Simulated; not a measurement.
Working through an active-space calculation of GaH₄NSi, SMILES [NH]1[SiH2][GaH]1

Computed with an electronic-structure code, Python API.

The script reads `gah4nsi.xyz`:
```text
7

N    -0.59340   -0.92490    0.06240
Si    0.19860    0.68060    0.25710
Ga    1.00410   -1.26180   -0.70580
H    -1.40340   -0.68240   -0.55090
H     0.60810    1.19380   -1.07560
H    -0.70050    1.66160    0.90600
H     0.94780   -0.73490    1.06110
```

Notebook, run cell by cell (the value of a cell's last expression is shown):

```python
import dft
```

```python
mol = dft.Crystal.molecule_from_extxyz("gah4nsi.xyz")

job = (
    mol.calculation()
    .basis(gaussian="def2-SVP")
    .correlation(active_electrons=4, active_orbitals=5)
)
for method in [None]:
    data = (job if method is None else job.correlation(method)).run(threads=1).report
    space = data["configurations"]
    state = space["states"][0]
    print(method or "casscf", f"total {data['free_energy_ev'] / 27.211386246:.6f} Ha, active-space state {state['energy']['hartree']:.6f} Ha, mean field {data['reference_energy_ev'] / 27.211386246:.6f} Ha")
    print("  determinants", state["n_determinants"], " natural occupations", [round(n, 3) for n in space["natural_occupations"]])
print("effectively unpaired electrons, sum of min(n, 2 - n):", round(sum(min(n, 2 - n) for n in space["natural_occupations"]), 3))
```

    casscf total -2268.470983 Ha, active-space state -2268.470983 Ha, mean field -2268.420711 Ha
      determinants 100  natural occupations [1.935, 1.906, 0.072, 0.047, 0.04]
    effectively unpaired electrons, sum of min(n, 2 - n): 0.319

What to keep in mind:
- Total energies depend on the basis set; only differences at equal settings carry meaning.
- The geometry is a force-field or estimated start, not a minimum of this method, and the basis set is short of its limit. The active space starts as a window about the frontier orbitals and is then optimised, not chosen by chemistry.
- The whole script took 8.2 s on 1 thread of AMD EPYC 9R45 (Zen 5) (shared host), peak memory 0.28 GiB.
